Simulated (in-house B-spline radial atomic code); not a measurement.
# Es⁴³⁺: excited configurations in jj coupling

Wanted: excitation energies of Es⁴³⁺ as differences of total energies (ΔSCF).

The numbers are computed with in-house B-spline radial atomic code version 1 (Dirac-Hartree-Fock, average of configuration, Fermi nucleus, basis-set limit), except any that are marked as measured or tabulated.

### Step 1. The system

* element: einsteinium (Z = 99)
* charge: +43
* electrons: 56
* configuration: 1s2 2s2 2p6 3s2 3p6 3d10 4s2 4p6 4d10 4f-6 4f+4
* Hamiltonian: Dirac-Coulomb
* nucleus: Fermi, rms radius 5.850 fm

In configurations, a minus sign after the shell means j = l − 1/2 and a plus sign j = l + 1/2; the count of electrons follows.

Settings of the run:

```ini
Z = 99
electrons = 56.0
configuration = 1s2 2s2 2p6 3s2 3p6 3d10 4s2 4p6 4d10 4f-6 4f+4
hamiltonian = dirac
method = hf
spin_polarised = False
nucleus = fermi
rms_radius = 5.850476623640732
mass_number = 252
atomic_mass = 252.082979173
speed_of_light = 137.035999084
```

From the earlier run of the reference: total energy -32885.649612 hartree. Levels, eight at most:

| orbital | occupation | energy (eV) | <r> (bohr) |
| --- | --- | --- | --- |
| 3d5/2 | 6 | -6088.35 | 0.1278 |
| 4s1/2 | 2 | -3483.60 | 0.2776 |
| 4p1/2 | 2 | -3293.99 | 0.2739 |
| 4p3/2 | 4 | -2902.75 | 0.3069 |
| 4d3/2 | 4 | -2607.50 | 0.2976 |
| 4d5/2 | 6 | -2524.57 | 0.3074 |
| 4f5/2 | 6 | -2151.83 | 0.2833 |
| 4f7/2 | 4 | -2126.87 | 0.2877 |

### Step 2. 1s2 2s2 2p6 3s2 3p6 3d10 4s2 4p6 4d10 4f-1 4f+8 6g-1

The settings differ from step 1 so:

```diff
@@ -2,3 +2,3 @@
 electrons = 56.0
-configuration = 1s2 2s2 2p6 3s2 3p6 3d10 4s2 4p6 4d10 4f-6 4f+4
+configuration = 1s2 2s2 2p6 3s2 3p6 3d10 4s2 4p6 4d10 4f-1 4f+8 6g-1
 hamiltonian = dirac
```

Main fields of the result record, rounded:

```text
{
  "status": "converged",
  "scf [iteration, energy, orbital gradient]": [
    [1, -32665.2814524, 6.59],
    [2, -32820.6475985, 1.79],
    [3, -32830.4664378, 0.656],
    [4, -32831.8501027, 0.248],
    [5, -32832.0537132, 0.0632],
    [6, -32832.0694894, 0.00151],
    [7, -32832.0694959, 1.05e-05],
    [8, -32832.0694959, 1.12e-06],
    [9, -32832.0694959, 6.23e-08]
  ],
  "energy [hartree]": {"total": -32832.0694959, "kinetic": 42176.9750762, "nuclear": -82782.6649253, "coulomb": 8235.0048324, "exact_exchange": -461.384479245},
  "breit [hartree]": {"gaunt": 54.1591, "retardation": -5.617827, "frequency_dependence": -1.431307},
  "qed [hartree]": {"self_energy": 46.8785, "uehling": -13.17982, "wichmann_kroll": 0.7581816},
  "recoil [hartree]": 0.03980756,
  "total_with_corrections [hartree]": -32750.4628631,
  "orbitals [hartree, bohr; first row names the columns]": [
    ["name", "occ", "eps", "<r>"],
    ["1s1/2", 2.0, -5190.9588, 0.012201],
    ["2s1/2", 2.0, -1057.3419, 0.050283],
    ["2p1/2", 2.0, -1023.6783, 0.040295],
    ["2p3/2", 4.0, -819.40946, 0.051482],
    ["3s1/2", 2.0, -323.09166, 0.13093],
    ["3p1/2", 2.0, -307.63411, 0.12242],
    ["3p3/2", 4.0, -259.08036, 0.14212],
    ["3d3/2", 4.0, -235.18237, 0.12189],
    ["3d5/2", 6.0, -226.29721, 0.12784],
    ["4s1/2", 2.0, -129.65742, 0.27671],
    ["4p1/2", 2.0, -122.30945, 0.27308],
    ["4p3/2", 4.0, -108.33682, 0.30537],
    ["4d3/2", 4.0, -96.670189, 0.29665],
    ["4d5/2", 6.0, -94.689982, 0.30511],
    ["4f5/2", 1.0, -80.503759, 0.28119],
    ["4f7/2", 8.0, -79.988743, 0.28498],
    ["6g7/2", 1.0, -28.0522, 0.93584]
  ],
  "sum_r [bohr^k]": {"-1": 836.457, "1": 11.5764, "2": 4.011742},
  "energy_minus_base [hartree]": 53.5801165,
  "energy_minus_base_with_corrections [hartree]": 53.4929132
}
```

Wall time 1.4 s (1 thread, shared host).

energy_minus_base is the energy less that of the reference run.

### Step 3. 1s2 2s2 2p6 3s2 3p6 3d10 4s2 4p6 4d-4 4d+5 4f-4 4f+6 5f-1

The settings differ from step 2 so:

```diff
@@ -2,3 +2,3 @@
 electrons = 56.0
-configuration = 1s2 2s2 2p6 3s2 3p6 3d10 4s2 4p6 4d10 4f-1 4f+8 6g-1
+configuration = 1s2 2s2 2p6 3s2 3p6 3d10 4s2 4p6 4d-4 4d+5 4f-4 4f+6 5f-1
 hamiltonian = dirac
```

Result record:

```text
{
  "status": "converged",
  "scf [iteration, energy, orbital gradient]": [
    [1, -32666.09888, 6.57],
    [2, -32823.5638503, 1.87],
    [3, -32835.3259845, 0.664],
    [4, -32836.9194951, 0.238],
    [5, -32837.1384941, 0.0686],
    [6, -32837.1582723, 0.0019],
    [7, -32837.1582843, 3.27e-05],
    [8, -32837.1582843, 3.82e-07]
  ],
  "energy [hartree]": {"total": -32837.1582843, "kinetic": 42184.6395774, "nuclear": -82837.9808111, "coulomb": 8271.68534155, "exact_exchange": -455.502392213},
  "breit [hartree]": {"gaunt": 54.14298, "retardation": -5.609499, "frequency_dependence": -1.428478},
  "qed [hartree]": {"self_energy": 46.86495, "uehling": -13.17982, "wichmann_kroll": 0.7581806},
  "recoil [hartree]": 0.03975159,
  "total_with_corrections [hartree]": -32755.5702204,
  "orbitals [hartree, bohr; first row names the columns]": [
    ["name", "occ", "eps", "<r>"],
    ["1s1/2", 2.0, -5190.3975, 0.012201],
    ["2s1/2", 2.0, -1056.6487, 0.050277],
    ["2p1/2", 2.0, -1023.0539, 0.040292],
    ["2p3/2", 4.0, -818.68076, 0.051471],
    ["3s1/2", 2.0, -322.16474, 0.13093],
    ["3p1/2", 2.0, -306.88284, 0.12248],
    ["3p3/2", 4.0, -258.06928, 0.1421],
    ["3d3/2", 4.0, -234.61176, 0.12206],
    ["3d5/2", 6.0, -225.15862, 0.1279],
    ["4s1/2", 2.0, -128.89175, 0.27702],
    ["4p1/2", 2.0, -121.82998, 0.27333],
    ["4p3/2", 4.0, -107.46119, 0.30596],
    ["4d3/2", 4.0, -96.429882, 0.2968],
    ["4d5/2", 5.0, -93.81691, 0.3058],
    ["4f5/2", 4.0, -79.936248, 0.28167],
    ["4f7/2", 6.0, -79.070798, 0.28599],
    ["5f5/2", 1.0, -46.019022, 0.58372]
  ],
  "sum_r [bohr^k]": {"-1": 837.0157, "1": 11.20936, "2": 3.392955},
  "energy_minus_base [hartree]": 48.4913281,
  "energy_minus_base_with_corrections [hartree]": 48.3855558
}
```

Run time: 1.2 s. Hardware: 1 thread, shared host.

### Step 4. Configuration 1s2 2s2 2p6 3s2 3p6 3d10 4s2 4p6 4d-4 4d+5 4f-4 4f+6 8s1

The settings differ from step 3 so:

```diff
@@ -2,3 +2,3 @@
 electrons = 56.0
-configuration = 1s2 2s2 2p6 3s2 3p6 3d10 4s2 4p6 4d-4 4d+5 4f-4 4f+6 5f-1
+configuration = 1s2 2s2 2p6 3s2 3p6 3d10 4s2 4p6 4d-4 4d+5 4f-4 4f+6 8s1
 hamiltonian = dirac
```

Result record:

```text
{
  "status": "converged",
  "scf [iteration, energy, orbital gradient]": [
    [1, -32639.7526512, 6.59],
    [2, -32798.7520164, 1.86],
    [3, -32809.9285138, 0.669],
    [4, -32811.4652083, 0.242],
    [5, -32811.6812616, 0.0682],
    [6, -32811.6999002, 0.00191],
    [7, -32811.6999114, 2.53e-05],
    [8, -32811.6999114, 3.65e-07]
  ],
  "energy [hartree]": {"total": -32811.6999114, "kinetic": 42162.6469964, "nuclear": -82728.7756288, "coulomb": 8209.5056918, "exact_exchange": -455.076970795},
  "breit [hartree]": {"gaunt": 54.13873, "retardation": -5.608218, "frequency_dependence": -1.428628},
  "qed [hartree]": {"self_energy": 46.88019, "uehling": -13.18391, "wichmann_kroll": 0.7584008},
  "recoil [hartree]": 0.03976058,
  "total_with_corrections [hartree]": -32730.1035872,
  "orbitals [hartree, bohr; first row names the columns]": [
    ["name", "occ", "eps", "<r>"],
    ["1s1/2", 2.0, -5191.551, 0.012201],
    ["2s1/2", 2.0, -1057.8477, 0.050278],
    ["2p1/2", 2.0, -1024.2401, 0.040292],
    ["2p3/2", 4.0, -819.87769, 0.051472],
    ["3s1/2", 2.0, -323.36321, 0.13092],
    ["3p1/2", 2.0, -308.0685, 0.12246],
    ["3p3/2", 4.0, -259.2589, 0.14207],
    ["3d3/2", 4.0, -235.78417, 0.12203],
    ["3d5/2", 6.0, -226.36221, 0.12788],
    ["4s1/2", 2.0, -129.96695, 0.27681],
    ["4p1/2", 2.0, -122.90004, 0.27311],
    ["4p3/2", 4.0, -108.50596, 0.30564],
    ["4d3/2", 4.0, -97.473775, 0.29636],
    ["4d5/2", 5.0, -94.862143, 0.30539],
    ["4f5/2", 4.0, -80.975988, 0.28136],
    ["4f7/2", 6.0, -80.142428, 0.28542],
    ["8s1/2", 1.0, -20.551733, 1.6101]
  ],
  "sum_r [bohr^k]": {"-1": 835.9127, "1": 12.22481, "2": 5.884566},
  "energy_minus_base [hartree]": 73.9497011,
  "energy_minus_base_with_corrections [hartree]": 73.8521891
}
```

Run time: 1.4 s. Hardware: 1 thread, shared host.

Radial density 4πr²n(r) and radial functions P(r) = rR(r):

| r (bohr) | 4πr²n | 4d5/2 | 4f7/2 | 8s1/2 |
| --- | --- | --- | --- | --- |
| 0.00143 | 52.05 | 0.0001 | 0.0000 | 0.1126 |
| 0.00222 | 82.13 | 0.0005 | 0.0000 | 0.1371 |
| 0.00343 | 118.3 | 0.0016 | 0.0000 | 0.1550 |
| 0.00530 | 150.0 | 0.0055 | 0.0001 | 0.1539 |
| 0.00819 | 160.0 | 0.0178 | 0.0003 | 0.1139 |
| 0.0127 | 144.6 | 0.0552 | 0.0014 | 0.0153 |
| 0.0196 | 143.2 | 0.1567 | 0.0065 | -0.1292 |
| 0.0303 | 183.1 | 0.3960 | 0.0283 | -0.2305 |
| 0.0468 | 183.3 | 0.8264 | 0.1096 | -0.1192 |
| 0.0723 | 157.8 | 1.2551 | 0.3586 | 0.2120 |
| 0.112 | 187.1 | 0.9598 | 0.9267 | 0.2538 |
| 0.173 | 117.5 | -0.6039 | 1.7010 | -0.3030 |
| 0.267 | 121.2 | -2.0132 | 1.9705 | -0.1467 |
| 0.413 | 45.29 | -1.4212 | 1.2011 | 0.5070 |
| 0.638 | 2.096 | -0.2867 | 0.2820 | -0.6028 |
| 0.987 | 0.4184 | -0.0100 | 0.0145 | 0.6446 |
| 1.53 | 0.5395 | 0.0000 | 0.0001 | -0.7345 |
| 2.36 | 0.2132 | 0.0000 | 0.0000 | -0.4617 |
| 3.65 | 2.379e-05 | 0.0000 | 0.0000 | -0.0049 |
| 5.64 | 3.170e-09 | 0.0000 | 0.0000 | 0.0001 |

Clear maxima of the radial density (full grid of the record): 0.0082, 0.038, 0.11, 0.27, 0.99, 1.9 bohr.

X-ray form factor of the spherical density:

| sinθ/λ (1/Å) | f (electrons) |
| --- | --- |
| 0 | 56.000 |
| 0.1 | 55.584 |
| 0.2 | 54.511 |
| 0.3 | 53.122 |
| 0.4 | 51.600 |
| 0.6 | 47.895 |
| 0.8 | 43.192 |
| 1 | 38.227 |
| 1.4 | 28.948 |
| 1.8 | 22.097 |
| 2.5 | 15.730 |
| 4 | 9.986 |
| 6 | 5.756 |

### Step 5. Configuration 1s2 2s2 2p6 3s2 3p6 3d10 4s2 4p6 4d-3 4d+6 4f-6 4f+4 7d-1

The settings differ from step 4 so:

```diff
@@ -2,3 +2,3 @@
 electrons = 56.0
-configuration = 1s2 2s2 2p6 3s2 3p6 3d10 4s2 4p6 4d-4 4d+5 4f-4 4f+6 8s1
+configuration = 1s2 2s2 2p6 3s2 3p6 3d10 4s2 4p6 4d-3 4d+6 4f-6 4f+4 7d-1
 hamiltonian = dirac
```

Result record:

```text
{
  "status": "converged",
  "scf [iteration, energy, orbital gradient]": [
    [1, -32642.220646, 6.59],
    [2, -32801.50256, 1.86],
    [3, -32812.4799601, 0.666],
    [4, -32813.9955694, 0.248],
    [5, -32814.2104979, 0.0668],
    [6, -32814.2286766, 0.00196],
    [7, -32814.228687, 3.02e-05],
    [8, -32814.228687, 1.46e-06],
    [9, -32814.228687, 3.61e-08]
  ],
  "energy [hartree]": {"total": -32814.228687, "kinetic": 42159.8440373, "nuclear": -82738.746128, "coulomb": 8221.24930833, "exact_exchange": -456.575904617},
  "breit [hartree]": {"gaunt": 54.1493, "retardation": -5.608309, "frequency_dependence": -1.430001},
  "qed [hartree]": {"self_energy": 46.86765, "uehling": -13.18011, "wichmann_kroll": 0.7581965},
  "recoil [hartree]": 0.03975576,
  "total_with_corrections [hartree]": -32732.6322035,
  "orbitals [hartree, bohr; first row names the columns]": [
    ["name", "occ", "eps", "<r>"],
    ["1s1/2", 2.0, -5191.4042, 0.012201],
    ["2s1/2", 2.0, -1057.6495, 0.050277],
    ["2p1/2", 2.0, -1023.9997, 0.04029],
    ["2p3/2", 4.0, -819.71888, 0.051471],
    ["3s1/2", 2.0, -323.15392, 0.13093],
    ["3p1/2", 2.0, -307.94745, 0.12251],
    ["3p3/2", 4.0, -258.9988, 0.14207],
    ["3d3/2", 4.0, -235.70114, 0.12232],
    ["3d5/2", 6.0, -226.0606, 0.12765],
    ["4s1/2", 2.0, -129.79016, 0.27686],
    ["4p1/2", 2.0, -122.65475, 0.27308],
    ["4p3/2", 4.0, -108.38027, 0.30569],
    ["4d3/2", 3.0, -97.578251, 0.29595],
    ["4d5/2", 6.0, -94.522239, 0.30579],
    ["4f5/2", 6.0, -80.779008, 0.28122],
    ["4f7/2", 4.0, -79.992246, 0.28568],
    ["7d3/2", 1.0, -24.284799, 1.2985]
  ],
  "sum_r [bohr^k]": {"-1": 836.0134, "1": 11.91544, "2": 4.890678},
  "energy_minus_base [hartree]": 71.4209254,
  "energy_minus_base_with_corrections [hartree]": 71.3235727
}
```

Wall time 1.4 s (1 thread, shared host).

### Step 6. The excitation energies

| net move | configuration | energy above the reference (eV) | with Breit, QED, recoil (eV) | largest <r> (bohr) |
| --- | --- | --- | --- | --- |
| 4d5/2, 2×4f5/2 → 2×4f7/2, 5f5/2 | 1s2 2s2 2p6 3s2 3p6 3d10 4s2 4p6 4d-4 4d+5 4f-4 4f+6 5f-1 | 1319.52 | 1316.64 | 0.584 |
| 5×4f5/2 → 4×4f7/2, 6g7/2 | 1s2 2s2 2p6 3s2 3p6 3d10 4s2 4p6 4d10 4f-1 4f+8 6g-1 | 1457.99 | 1455.62 | 0.936 |
| 4d3/2 → 7d3/2 | 1s2 2s2 2p6 3s2 3p6 3d10 4s2 4p6 4d-3 4d+6 4f-6 4f+4 7d-1 | 1943.46 | 1940.81 | 1.30 |
| 4d5/2, 2×4f5/2 → 2×4f7/2, 8s | 1s2 2s2 2p6 3s2 3p6 3d10 4s2 4p6 4d-4 4d+5 4f-4 4f+6 8s1 | 2012.27 | 2009.62 | 1.61 |

The energies run from 1319.52 eV (4d5/2, 2×4f5/2 → 2×4f7/2, 5f5/2) to 2012.27 eV (4d5/2, 2×4f5/2 → 2×4f7/2, 8s). Two partly filled shells share a symmetry and can mix in the average, which may lower the energy, for: 4d5/2, 2×4f5/2 → 2×4f7/2, 5f5/2; 4d3/2 → 7d3/2. These are averages over configurations, without correlation, not spectroscopic levels.
